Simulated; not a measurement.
# Ta3W2: properties of a relaxed candidate, part 3 of 3

Aim: for this structure of Ta3W2, compute bands, density of states and charges, tighten the relaxation and compute its phonons.

DFT PBE, scalar-relativistic, plane waves, PAW.

## Step 4: Changed: ecutwfc 200 eV

The input, input.yaml:

```yaml
crystal:
  lattice:
    - [0.0, 2.3218558452, 11.5036082483]
    - [1.622686015, 0.0, 11.5036082483]
    - [1.622686015, 2.3218558452, 0.0]
  atoms:
    - { symbol: Ta, position: [0.8959820383, 0.8959820383, 0.1040179617] }
    - { symbol: Ta, position: [0.5, 0.5, 0.5] }
    - { symbol: Ta, position: [0.1040179617, 0.1040179617, 0.8959820383] }
    - { symbol: W, position: [0.7027771039, 0.7027771039, 0.2972228961] }
    - { symbol: W, position: [0.2972228961, 0.2972228961, 0.7027771039] }
basis:
  ecutwfc: "200 eV"
kpoints:
  mp_grid: { grid: [14, 14, 14] }
hamiltonian:
  xc: pbe
scf:
  occupations: { method: fermi_dirac, width: 0.15 }
output:
  forces: true
  eigenvalues: true
  stress: true
```

Launch:

```console
> dft run input.yaml --threads 4 --pin off --max-ram 8192MiB --backend cpu --events-out ev --progress --plain --runs-dir out
```

Log:

```text
Warning: basis.ecutwfc = 200 eV is below the records' recommended 420 eV, and the density's cutoff is lower with it unless basis.ecutrho_ratio is high enough to keep the records' density cutoff: compare with a run at a higher cutoff
Warning: RAYON_NUM_THREADS=4 ignored (pool sized by the plan → 4); use --threads N
basis.fft_grid_basis auto: the FFT boxes are laid along the combinations [[1, -1, 0], [0, 1, 0], [0, 0, 1]] of the cell's own vectors, 2.833, 11.617 and 2.833 Å long. The dense box has 15×54×15 points. Along the cell's own vectors, as sized, it would have 60×54×15, 4.00 times as many. basis.fft_grid_basis: typed keeps the cell's own vectors: state it where this run's energies or levels are differenced outside the engine with another run's, or held beside a run that keeps those vectors.
band count auto-derived: 42 (N_el = 67.0; filled up to band 34; 41 by the electrons, moments and atoms)
Engine: dft, x86_64-unknown-linux-gnu
Pseudopotentials: kind: paw
Pseudopotential: Ta, paw, valence charge 13, recommended cutoff 420 eV (normal), Ta.paw
Pseudopotential: W, paw, valence charge 14, recommended cutoff 420 eV (normal), W.paw
Functional definition: PBE
  parameter kappa = 0.804
  parameter beta = 0.06672455060314922
  exchange = pbe_x(kappa = kappa, mu = beta*pi^2/3)
  correlation = pbe_c(beta = beta)
Crystal: 5 atoms, lattice volume = 86.683 Å³
Basis set: ecut = 200 eV, 581 PW (Γ), FFT grids on a1−a2, a2, a3, exchange–correlation on 30×108×30 points (8 copies of the dense FFT grid, shifted against one another)
Bands: 42, of which v1, the nominal top of the filled ones, is band 34 counted from 1 (33 counted from 0)
Symmetry: 8 space group operations
Space group: Fmmm (ITA 69), of the structure as read, at distance tolerance 4.4e-5 Å
k-points: 428 of 2744
Non-local potential: Ta, projectors of the file, l = 0: 3, l = 1: 2, l = 2: 2, l = 3: 1
Non-local potential: W, projectors of the file, l = 0: 3, l = 1: 2, l = 2: 2, l = 3: 1
PAW form: soft (Blöchl's): semilocal exchange-correlation on the pseudo side does not see the compensation charge
PAW one-centre angular grid: Ta, 590 points (default); XC on 64 Gauss nodes
PAW one-centre angular grid: W, 590 points (default); XC on 64 Gauss nodes
Initial density: superposition of atomic densities (neutral atoms: chi_scale 0, normalization atom), corrected by the library's trained network
Initial wavefunctions: pseudopotential atomic-orbital guess
Functional: x = pbe(κ = 0.804, μ = 0.2195149727645171), c = pbe(β = 0.06672455060314922)
SCF iter   1: F=—  HF=-50555.876679 eV  |F-HF|=—  |Δ(HF+E_count)|=         —  Δρ=5.18e-2  dr2=3.15e0  ethr=1.77e-3  ⟨swp⟩=4.1  Hψ=63310  notcnv=0
preconditioner: auto → Kerker (q_TF=auto, 2.614 Å⁻¹)  [metal: Δε(μ)=0.001 eV  Ē_g=5.088 eV  σ=0.150 eV  W_gap=0.00  n_scr=24 (ndim 8)  ℏωp=20.7 eV  f_vac=0.000  D(μ)=4.18/eV (n_scr^D=44)]
SCF iter   2: F=—  HF=-50555.501142 eV  |F-HF|=—  |Δ(HF+E_count)|=   3.76e-1  Δρ=2.84e-2  dr2=1.00e0  ethr=1.77e-3  ⟨swp⟩=2.0  Hψ=24114  notcnv=0  defer=1
SCF iter   3: F=—  HF=-50555.345860 eV  |F-HF|=—  |Δ(HF+E_count)|=   1.55e-1  Δρ=1.60e-3  dr2=4.09e-3  ethr=1.50e-3  ⟨swp⟩=3.0  Hψ=35624  notcnv=0  defer=1
SCF iter   4: F=—  HF=-50555.345301 eV  |F-HF|=—  |Δ(HF+E_count)|=   5.58e-4  Δρ=2.12e-4  dr2=2.27e-4  ethr=6.10e-6  ⟨swp⟩=2.2  Hψ=23217  notcnv=0  defer=1
SCF iter   5: F=—  HF=-50555.345286 eV  |F-HF|=—  |Δ(HF+E_count)|=   1.48e-5  Δρ=5.97e-5  dr2=1.01e-5  ethr=3.39e-7  ⟨swp⟩=1.0  Hψ=18011  notcnv=0  defer=1
SCF iter   6: F=—  HF=-50555.345470 eV  |F-HF|=—  |Δ(HF+E_count)|=   1.84e-4  Δρ=1.12e-5  dr2=1.02e-7  ethr=1.51e-8  ⟨swp⟩=2.0  Hψ=23328  notcnv=0  defer=1
SCF iter   7: F=-50555.345470 eV  HF=-50555.345470 eV  |F-HF|=1.93e-9  |Δ(HF+E_count)|=   1.04e-8  Δρ=1.86e-6  dr2=3.67e-9  ethr=1.49e-10  ⟨swp⟩=4.1  Hψ=51613  notcnv=0
the search or the solves at the SCF's close seem to have found levels that the self-consistency loop had missed (the run counts 2). By its estimate they hold 2.20e-10 electrons. The energies and the density leave them out; if the run goes on with those levels, later outputs use occupations computed again with them
SCF 1 converged in 7 iterations: F = -50555.345470 eV  dr2 = 3.67e-9
SCF converged after 7 iterations
Free energy (F): -50555.345470 eV
Harris-Foulkes:  -50555.345470 eV  (|F-HF|=1.93e-9)
Internal energy: -50555.038572 eV  (E = F + TS)
E sigma→0 (E₀):  -50555.192021 eV
Entropy (-TS):   -0.306898 eV (-61.380 meV/atom)
Fermi energy:    19.816792 eV
--- Per-component energies (eV) ---
  E_band       = -513.698253
  E_kinetic    = 1984.091500
  E_local      = -3008.722386  (includes V_loc(G=0)·N_el)
  E_nonlocal   = 37.716332
  E_hartree    = 1069.417177
  E_xc         = -1183.595243
  E_vxc        = -1084.647148  (∫ρ·V_xc dr)
  E_paw        = -42307.421836  (= ΣΔE_a)
  E_vpaw       = -580.980110  (= ΣTr[D̂ρ^β])
  E_aug_tail   = 0.009269  (compensation charges beyond the density's cutoff)
  E_ewald      = -7146.533385
  E_smearing   = -0.306898  (= −TS)
  E_closure    = 0.000000  (closes the sum)
  Σ components = -50555.345470   (vs F -50555.345470, Δ=0.00e0)
--- Forces (eV/Å), atoms counted from 1 ---
  atom   1  Ta     0.00000000     0.00000000     0.06884942
  atom   2  Ta     0.00000000     0.00000000    -0.00000000
  atom   3  Ta     0.00000000     0.00000000    -0.06884942
  atom   4  W      0.00000000     0.00000000    -0.07345200
  atom   5  W      0.00000000     0.00000000     0.07345200
  max |Σ_I F_I| component: 1.39e-17 eV/Å
--- Stress (GPa, compression-positive) ---
        2.491887       0.000000       0.000000
        0.000000       3.433212       0.000000
        0.000000       0.000000       1.905102
  P = ⅓ Tr σ = 2.6101 GPa (26.101 kbar)
--- Band table (eV; the first three rows and the last of 428) ---
  k-point 0: bands = ["-55.0798", "-55.0078", "-47.8787", "-47.8620", "-47.7887", "-18.9145", "-18.5030", "-18.3456", "-18.2348", "-18.1753", "-18.0970", "-14.5145", "-14.1454", "-13.8084", "-13.8010", "-13.7054", "-13.6333", "-13.5558", "-13.4612", "-13.4287", "11.2830", "13.0653", "13.0922", "14.5610", "15.1371", "17.1717", "18.1562", "18.9908", "19.1244", "19.2495", "19.3676", "19.4574", "19.7854", "20.0245", "20.0714", "20.5274", "21.6999", "21.9088", "21.9217", "21.9340", "22.2533", "22.6598"]
  k-point 1: bands = ["-55.0715", "-55.0064", "-47.8745", "-47.8588", "-47.7862", "-18.9298", "-18.5109", "-18.2191", "-18.1458", "-18.1266", "-18.1142", "-14.5055", "-14.1425", "-13.7959", "-13.7496", "-13.6993", "-13.5770", "-13.5346", "-13.5154", "-13.4557", "11.4574", "13.1433", "13.3296", "14.7272", "15.3150", "17.2310", "18.1997", "18.9816", "19.0549", "19.1069", "19.3487", "19.6499", "19.8049", "19.8334", "20.1921", "20.2792", "21.7584", "21.8520", "21.8828", "22.1391", "22.3242", "22.7927"]
  k-point 2: bands = ["-55.0635", "-55.0037", "-47.8637", "-47.8499", "-47.7792", "-18.9333", "-18.5888", "-18.2500", "-18.1918", "-18.1796", "-18.1226", "-14.4712", "-14.1517", "-13.8785", "-13.8562", "-13.7075", "-13.6897", "-13.5715", "-13.5684", "-13.4991", "11.9581", "13.4730", "13.8362", "15.1829", "15.7934", "17.2699", "18.1664", "18.6724", "18.7303", "18.9879", "19.2236", "19.3225", "19.6276", "19.6522", "19.7597", "20.6215", "21.6133", "21.8406", "22.1431", "22.3325", "22.7683", "23.0014"]
  k-point 427: bands = ["-55.0729", "-55.0092", "-47.8784", "-47.8620", "-47.7887", "-18.9297", "-18.5115", "-18.1884", "-18.1525", "-18.1450", "-18.0789", "-14.5089", "-14.0923", "-13.8007", "-13.7458", "-13.6802", "-13.5581", "-13.5301", "-13.4977", "-13.4419", "11.4845", "12.1744", "14.1517", "14.4361", "14.9873", "17.1555", "18.3032", "18.6957", "19.1401", "19.1611", "19.5540", "19.5596", "19.7181", "19.9936", "20.0595", "20.9400", "21.3918", "21.8924", "22.0059", "22.3201", "22.5705", "23.2701"]
```

Run time: 4.5 s. Hardware: 4 threads of Intel Xeon 6975P-C (Granite Rapids), shared host; peak memory 0.73 GiB.

| run | ending | energy change | pressure (GPa) | gap (eV) | force (eV/Å) | cycles | time |
| --- | --- | --- | --- | --- | --- | --- | --- |
| step 3 | converged | 0 | 0.0 | 0.00 | 0.00 | 47 | 78 s |
| variant | converged | +2.27 eV/atom | 2.6 | 0.00 | 0.07 | 7 | 4.5 s |

Changing the cutoff moves the energy by +2.27 eV/atom, and the pressure goes from 0.0 to 2.6 GPa and the largest force goes from 0.00 to 0.07 eV/Å. The lower cutoff gives the higher energy: the smaller basis describes the state less well. The log warns that the cutoff is under what these potentials recommend, so the shift is basis error. These settings are too coarse to quote as the system's properties.

## Step 5: Zone-centre modes

The input, input.yaml:

```yaml
crystal:
  lattice:
    - [0.0, 2.3218558452, 11.5036082483]
    - [1.622686015, 0.0, 11.5036082483]
    - [1.622686015, 2.3218558452, 0.0]
  atoms:
    - { symbol: Ta, position: [0.8959820383, 0.8959820383, 0.1040179617] }
    - { symbol: Ta, position: [0.5, 0.5, 0.5] }
    - { symbol: Ta, position: [0.1040179617, 0.1040179617, 0.8959820383] }
    - { symbol: W, position: [0.7027771039, 0.7027771039, 0.2972228961] }
    - { symbol: W, position: [0.2972228961, 0.2972228961, 0.7027771039] }
basis:
  ecutwfc: 420
kpoints:
  mp_grid: { grid: [14, 14, 14] }
hamiltonian:
  xc: pbe
scf:
  occupations: { method: fermi_dirac, width: 0.15 }
output:
  eigenvalues: true
phonons:
  method: dfpt
  eigenvectors: true
```

Launch:

```console
> dft run input.yaml --threads 4 --pin off --max-ram 8192MiB --backend cpu --events-out ev --progress --plain --runs-dir out
```

Log:

```text
Warning: crystal.symmetry: narrowed to the stabiliser of the run's FFT grids — unitary ops 8 → 2. A phonons.method: dfpt run fills in the rows of the dynamical matrix that it does not solve by its symmetry operations, which is exact only for operations that map its FFT grids onto themselves: filled in by any other, the frequencies could depend on the order in which like atoms are typed, or, by more than the grids' own error, on where the crystal sits among the grids' points. Excluded: 6 operations. The run can therefore solve more perturbations, solve them on more k-points, or both, and cost more. What has been solved is averaged at the end over the group as it would stand without this narrowing, so modes that an excluded operation of that group ties stay degenerate at the zone centre, at a listed wavevector and on phonons.qmesh. The frequencies solved at two wavevectors that only an excluded operation relates can part slightly; on phonons.qmesh the dispersion is of the mean of their matrices. The dense grid has 80×80×20 points. For the rotation: 6 operations, which mix axes that have unlike numbers of points; another cutoff seldom mends that. The grid is laid along the cell's vectors as typed: typing the cell on vectors that the crystal's rotations map onto one another may mend it. phonons.method: fd is no sure way round: it reduces its displacements by the same operations, its group is not narrowed and it draws no notice of that. dft run --dry-run shows the grid and draws this notice; the count of symmetry operations that it prints for the crystal is that of the run's own SCF. More: phonons.method in the input reference, under Limitations
Warning: RAYON_NUM_THREADS=4 ignored (pool sized by the plan → 4); use --threads N
band count auto-derived: 42 (N_el = 67.0; filled up to band 34; 41 by the electrons, moments and atoms)
Engine: dft, x86_64-unknown-linux-gnu
Pseudopotentials: kind: paw
Pseudopotential: Ta, paw, valence charge 13, recommended cutoff 420 eV (normal), Ta.paw
Pseudopotential: W, paw, valence charge 14, recommended cutoff 420 eV (normal), W.paw
Functional definition: PBE
  parameter kappa = 0.804
  parameter beta = 0.06672455060314922
  exchange = pbe_x(kappa = kappa, mu = beta*pi^2/3)
  correlation = pbe_c(beta = beta)
Crystal: 5 atoms, lattice volume = 86.683 Å³
Basis set: ecut = 420 eV, 1681 PW (Γ), exchange–correlation on 160×160×40 points (8 copies of the dense FFT grid, shifted against one another)
Bands: 42, of which v1, the nominal top of the filled ones, is band 34 counted from 1 (33 counted from 0)
Symmetry: 8 space group operations
k-points: 1376 of 2744 (irreducible under 1 space group operation, time reversal used)
Non-local potential: Ta, projectors of the file, l = 0: 3, l = 1: 2, l = 2: 2, l = 3: 1
Non-local potential: W, projectors of the file, l = 0: 3, l = 1: 2, l = 2: 2, l = 3: 1
PAW form: soft (Blöchl's): semilocal exchange-correlation on the pseudo side does not see the compensation charge
PAW one-centre angular grid: Ta, 590 points (default); XC on 64 Gauss nodes
PAW one-centre angular grid: W, 590 points (default); XC on 64 Gauss nodes
Initial density: superposition of atomic densities (neutral atoms: chi_scale 0, normalization atom), corrected by the library's trained network
Initial wavefunctions: pseudopotential atomic-orbital guess
Functional: x = pbe(κ = 0.804, μ = 0.2195149727645171), c = pbe(β = 0.06672455060314922)
SCF iter   1: F=—  HF=-50566.742434 eV  |F-HF|=—  |Δ(HF+E_count)|=         —  Δρ=6.51e-3  dr2=7.18e-1  ethr=1.77e-3  ⟨swp⟩=4.3  Hψ=213831  notcnv=0
preconditioner: auto → Kerker (q_TF=auto, 2.614 Å⁻¹)  [metal: Δε(μ)=0.001 eV  Ē_g=4.960 eV  σ=0.150 eV  W_gap=0.00  n_scr=24 (ndim 8)  ℏωp=20.7 eV  f_vac=0.000  D(μ)=4.27/eV (n_scr^D=44)]
SCF iter   2: F=—  HF=-50566.725828 eV  |F-HF|=—  |Δ(HF+E_count)|=   1.66e-2  Δρ=3.69e-3  dr2=2.51e-1  ethr=1.07e-3  ⟨swp⟩=1.0  Hψ=68801  notcnv=0
SCF iter   3: F=—  HF=-50566.716955 eV  |F-HF|=—  |Δ(HF+E_count)|=   8.87e-3  Δρ=5.32e-4  dr2=8.54e-4  ethr=3.74e-4  ⟨swp⟩=1.0  Hψ=57799  notcnv=0
SCF iter   4: F=—  HF=-50566.716851 eV  |F-HF|=—  |Δ(HF+E_count)|=   1.03e-4  Δρ=8.07e-5  dr2=1.69e-5  ethr=1.27e-6  ⟨swp⟩=2.0  Hψ=73071  notcnv=0
SCF iter   5: F=—  HF=-50566.716847 eV  |F-HF|=—  |Δ(HF+E_count)|=   4.55e-6  Δρ=1.91e-5  dr2=5.03e-7  ethr=2.53e-8  ⟨swp⟩=2.0  Hψ=68568  notcnv=0
SCF iter   6: F=—  HF=-50566.716908 eV  |F-HF|=—  |Δ(HF+E_count)|=   6.11e-5  Δρ=3.12e-6  dr2=5.79e-9  ethr=7.51e-10  ⟨swp⟩=2.3  Hψ=81256  notcnv=0
SCF iter   7: F=—  HF=-50566.716908 eV  |F-HF|=—  |Δ(HF+E_count)|=  5.60e-10  Δρ=5.03e-7  dr2=4.39e-10  ethr=8.64e-12  ⟨swp⟩=2.0  Hψ=94674  notcnv=0
SCF iter   8: F=—  HF=-50566.716908 eV  |F-HF|=—  |Δ(HF+E_count)|=  2.18e-11  Δρ=8.80e-8  dr2=1.12e-11  ethr=1.00e-12  ⟨swp⟩=1.0  Hψ=58628  notcnv=0
SCF iter   9: F=-50566.716908 eV  HF=-50566.716908 eV  |F-HF|=2.91e-11  |Δ(HF+E_count)|=  7.28e-12  Δρ=1.68e-8  dr2=8.67e-13  ethr=1.00e-12  ⟨swp⟩=6.1  Hψ=233249  notcnv=0
the search or the solves at the SCF's close seem to have found levels that the self-consistency loop had missed (the run counts 2). By its estimate they hold under 1e-12 electrons; where the run keeps them, the occupations were computed again with them
SCF 1 converged in 9 iterations: F = -50566.716908 eV  dr2 = 8.67e-13
DFPT response loops at Γ: preconditioner auto → Kerker (q_TF=auto, 2.614 Å⁻¹) (partly filled bands, converged f_vac=0.000); β = 1.00, the filter's whole step (`scf.mixing.beta` (0.50) is not read by the response loops under this deck's `scf.mixing.preconditioner`; to damp them name `kerker` or `kerker_dos`, under which they read `scf.mixing.beta`, and type it under 1.00, their step now; both keys bind the ground state too); Broyden in place of MSR1
the response loops of the zone centre start from zero, take more passes and end by a threshold: the memory limit or budget leaves too little room for the subspace of the ground state's own states beside the solves, or none could be made (phonons.method)
SCF converged after 9 iterations
Free energy (F): -50566.716908 eV
Harris-Foulkes:  -50566.716908 eV  (|F-HF|=2.91e-11)
Internal energy: -50566.402440 eV  (E = F + TS)
E sigma→0 (E₀):  -50566.559674 eV
Entropy (-TS):   -0.314468 eV (-62.894 meV/atom)
Fermi energy:    19.707818 eV
--- Per-component energies (eV) ---
  E_band       = -499.721678
  E_kinetic    = 1996.234578
  E_local      = -3052.994924  (includes V_loc(G=0)·N_el)
  E_nonlocal   = 46.061098
  E_hartree    = 1094.593490
  E_xc         = -1188.719828
  E_vxc        = -1089.045136  (∫ρ·V_xc dr)
  E_paw        = -42315.043789  (= ΣΔE_a)
  E_vpaw       = -589.164618  (= ΣTr[D̂ρ^β])
  E_aug_tail   = 0.000319  (compensation charges beyond the density's cutoff)
  E_ewald      = -7146.533385
  E_smearing   = -0.314468  (= −TS)
  E_closure    = 0.000000  (closes the sum)
  Σ components = -50566.716908   (vs F -50566.716908, Δ=0.00e0)
--- Band table (eV; the first three rows and the last of 1376) ---
  k-point 0: bands = ["-53.9067", "-53.8318", "-47.3749", "-47.3551", "-47.2905", "-18.4835", "-17.9776", "-17.8289", "-17.7205", "-17.6930", "-17.6881", "-14.3270", "-13.9641", "-13.6015", "-13.5483", "-13.5124", "-13.3722", "-13.3240", "-13.3239", "-13.2670", "11.2558", "13.0078", "13.0273", "14.5250", "15.0779", "17.1744", "18.1378", "18.9391", "19.1171", "19.2902", "19.3078", "19.4294", "19.8162", "19.9079", "20.1246", "20.3519", "21.6316", "21.8285", "21.8796", "21.8797", "22.2392", "22.4933"]
  k-point 1: bands = ["-53.9036", "-53.8305", "-47.3709", "-47.3518", "-47.2880", "-18.4753", "-18.0130", "-17.8129", "-17.7459", "-17.7066", "-17.7048", "-14.3148", "-13.9660", "-13.6208", "-13.5882", "-13.5009", "-13.4023", "-13.3486", "-13.3466", "-13.2908", "11.4290", "13.0754", "13.2640", "14.6910", "15.2531", "17.1971", "18.1462", "18.9234", "18.9641", "19.0167", "19.2904", "19.5796", "19.6961", "19.8000", "20.0382", "20.1835", "21.7170", "21.7908", "21.8009", "22.0525", "22.2722", "22.6721"]
  k-point 2: bands = ["-53.8946", "-53.8271", "-47.3595", "-47.3426", "-47.2809", "-18.4540", "-18.1002", "-17.8373", "-17.7879", "-17.7502", "-17.7139", "-14.2811", "-13.9786", "-13.6916", "-13.6855", "-13.5128", "-13.5082", "-13.3900", "-13.3882", "-13.3248", "11.9259", "13.4022", "13.7649", "15.1476", "15.7283", "17.2262", "18.1141", "18.5655", "18.6526", "18.9098", "19.1359", "19.2288", "19.4915", "19.5816", "19.6901", "20.5307", "21.5497", "21.7667", "22.0733", "22.2573", "22.6627", "22.9139"]
  k-point 1375: bands = ["-53.8244", "-53.8244", "-47.2883", "-47.2883", "-47.2437", "-18.5788", "-18.5788", "-18.0196", "-18.0196", "-17.7384", "-17.7384", "-14.4500", "-14.4179", "-14.3623", "-13.8473", "-13.7732", "-13.7595", "-13.4560", "-13.4101", "-13.3683", "14.6309", "14.7303", "15.4655", "16.0046", "16.0281", "17.2512", "17.2806", "17.9246", "17.9762", "18.0080", "18.9111", "18.9514", "20.1648", "20.2916", "21.1160", "21.9996", "22.0526", "22.8558", "22.9218", "23.5757", "23.7244", "23.7457"]
--- Phonons (Γ-DFPT): 9 representative perturbations + reference, on 1376 of 2744 k-points (Σ response iterations 56) ---
  ASR residual: 1.516e-3 → 0.000e0 eV/Å²; symmetrization residual: 1.509e-4 eV/Å²
  The last average, over the group as it would stand without the narrowing to the FFT grids, took up to 1.768e-7 eV/Å² of the zone centre's force constants
  ASR residual per site (eV/Å²): 6.15e-4 3.40e-4 6.15e-4 1.52e-3 1.52e-3
  Γ frequencies (cm⁻¹): 0.00 0.00 0.00 65.31 68.84 69.50 74.10 108.03 112.90 116.51 136.49 139.10 142.96 162.79 186.61
  non-analytic LO–TO correction: not included (Born effective charges unavailable; polar crystals: no LO–TO splitting at Γ)
```

Wall time 34 min (4 threads of Intel Xeon 6975P-C (Granite Rapids), shared host); peak memory 5.4 GiB.

Optical levels at the zone centre, without the three acoustic modes (i: imaginary):

| cm⁻¹ | modes |
| --- | --- |
| 65 | 1 |
| 69 | 1 |
| 70 | 1 |
| 74 | 1 |
| 108 | 1 |
| 113 | 1 |
| 117 | 1 |
| 136 | 1 |
| 139 | 1 |
| 143 | 1 |
| 163 | 1 |
| 187 | 1 |

Displacements in the lowest optical mode (65 cm⁻¹), eigenvector over the root of the mass, scaled so that the longest move is 1.

| atom | x | y | z |
| --- | --- | --- | --- |
| Ta1 | 0.00 | 0.05 | 0.00 |
| Ta2 | 0.00 | 1.00 | 0.00 |
| Ta3 | 0.00 | 0.05 | 0.00 |
| W4 | 0.00 | -0.54 | 0.00 |
| W5 | 0.00 | -0.54 | 0.00 |

Displacements in the highest mode (187 cm⁻¹), eigenvector over the root of the mass, scaled so that the longest move is 1.

| atom | x | y | z |
| --- | --- | --- | --- |
| Ta1 | 0.00 | 0.00 | -0.37 |
| Ta2 | 0.00 | 0.00 | 0.00 |
| Ta3 | 0.00 | 0.00 | 0.37 |
| W4 | 0.00 | 0.00 | -1.00 |
| W5 | 0.00 | 0.00 | 1.00 |

## Step 6: What came out

What follows sums up all 3 parts.

```
                 quantity                         value
                      gap                  none (metal)
states at the Fermi level          4.50 per eV per cell
            Bader charges  Ta -0.01 to +0.21, W -0.20 e
       optical modes at Γ                65 to 187 cm⁻¹
```

It comes out metallic. Of the projected weight within 0.25 eV of the Fermi level, the largest part is Ta 5d (67 %) and W 5d (24 %). Charge transfer between the atoms is small (Bader charges up to 0.2 e). All optical modes at Γ are real, so no distortion that keeps the cell lowers the energy to second order; that says nothing of other wave vectors. Spin-orbit coupling is left out, which matters for the bands of Ta, W. For a metal these values are sensitive to the k mesh.
